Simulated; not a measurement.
# KZn5Ir: a trial structure relaxed

Aim: relax KZn5Ir from this start, YbGa5Co type (P4/mmm, No. 123), and see where it ends.

Method: DFT PBE, scalar-relativistic, plane waves, PAW.

**1. The structure to begin with**

Symmetry: P4/mmm, No. 123, tetragonal system. The conventional cell has a = 4.192 Å, b = 4.192 Å, c = 6.730 Å, α = 90.00°, β = 90.00°, γ = 90.00°. K (site symmetry 4/mmm) has 12 Zn at 2.94 to 2.96 Å and 2 Ir at 3.37 Å in its first shell of neighbours. Around Zn (site symmetry 4/mmm) lie 8 Zn at 2.94 Å and 4 K at 2.96 Å. Zn (site symmetry 2mm) is surrounded by 2 Ir at 2.46 Å and 7 Zn at 2.59 to 2.96 Å and 2 K at 2.94 Å. Around Ir (site symmetry 4/mmm) lie 8 Zn at 2.46 Å.

Coordinates:

```xyz
7
Lattice="4.1921 0.0000 0.0000 0.0000 4.1921 0.0000 0.0000 0.0000 6.7304" Properties=species:S:1:pos:R:3 pbc="T T T"
K     0.0000    0.0000    0.0000
Zn    2.0961    2.0961    0.0000
Zn    2.0961    0.0000    2.0686
Zn    0.0000    2.0961    2.0686
Zn    2.0961    0.0000    4.6618
Zn    0.0000    2.0961    4.6618
Ir    0.0000    0.0000    3.3652
```

This is candidate A: YbGa5Co type (P4/mmm, No. 123).

**2. A first look at the start (candidate A)**

The input, input.yaml:

```yaml
crystal:
  lattice:
    - [4.1921046251, 0.0, 0.0]
    - [0.0, 4.1921046251, 0.0]
    - [0.0, 0.0, 6.7303789531]
  atoms:
    - { symbol: K, position: [0.0, 0.0, 0.0] }
    - { symbol: Zn, position: [0.5, 0.5, 0.0] }
    - { symbol: Zn, position: [0.5, 0.0, 0.30735] }
    - { symbol: Zn, position: [0.0, 0.5, 0.30735] }
    - { symbol: Zn, position: [0.5, 0.0, 0.69265] }
    - { symbol: Zn, position: [0.0, 0.5, 0.69265] }
    - { symbol: Ir, position: [0.0, 0.0, 0.5] }
basis:
  ecutwfc: 420
kpoints:
  mp_grid: { grid: [4, 4, 4] }
hamiltonian:
  xc: pbe
scf:
  occupations: { method: gaussian, width: 0.1 }
  lower_state_search: "off"
output:
  forces: true
  stress: true
  eigenvalues: true
```

Run with:

```console
$ dft run input.yaml --threads 1 --pin off --max-ram 2560MiB --backend cpu --events-out ev --progress --plain --runs-dir out
```

Output, shortened:

```text
Warning: RAYON_NUM_THREADS=1 ignored (pool sized by the plan → 1); use --threads N
[...]
Pseudopotentials: kind: paw
Pseudopotential: K, paw, valence charge 9, recommended cutoff 420 eV (normal), K.paw
Pseudopotential: Zn, paw, valence charge 12, recommended cutoff 420 eV (normal), Zn.paw
Pseudopotential: Ir, paw, valence charge 17, recommended cutoff 420 eV (normal), Ir.paw
Functional definition: PBE
[...]
Crystal: 7 atoms, lattice volume = 118.278 Å³
Basis set: ecut = 420 eV, 2291 PW (Γ), exchange–correlation on 60×60×90 points (8 copies of the dense FFT grid, shifted against one another)
Bands: 52, of which v1, the nominal top of the filled ones, is band 43 counted from 1 (42 counted from 0)
Symmetry: 16 space group operations
[...]
Free energy (F): -30066.389188 eV
[...]
E sigma→0 (E₀):  -30066.380054 eV
Entropy (-TS):   -0.018269 eV (-2.610 meV/atom)
Fermi energy:    11.338456 eV
[...]
--- Forces (eV/Å), atoms counted from 1 ---
  atom   1  K     -0.00000000    -0.00000000     0.00000000
  atom   2  Zn    -0.00000000    -0.00000000    -0.00000000
  atom   3  Zn    -0.00000000     0.00000000    -0.29124850
  atom   4  Zn    -0.00000000     0.00000000    -0.29124850
  atom   5  Zn     0.00000000     0.00000000     0.29124850
  atom   6  Zn     0.00000000     0.00000000     0.29124850
  atom   7  Ir     0.00000000     0.00000000     0.00000000
[...]
--- Stress (GPa, compression-positive) ---
       14.568941       0.000000       0.000000
        0.000000      14.568941      -0.000000
        0.000000      -0.000000      16.573132
  P = ⅓ Tr σ = 15.2370 GPa (152.370 kbar)
--- Band table (eV; the first three rows and the last of 18) ---
[...]
```

Run time: 16 s. Hardware: 1 thread of Arm Neoverse N1, shared host; peak memory 0.41 GiB.

Read-out: pressure 15.2 GPa, largest force 0.29 eV/Å, gap on this mesh none (metal). With stress or forces this large, a rough relaxation on a coarse mesh goes ahead of the careful one.

[end of part 1 of 3]
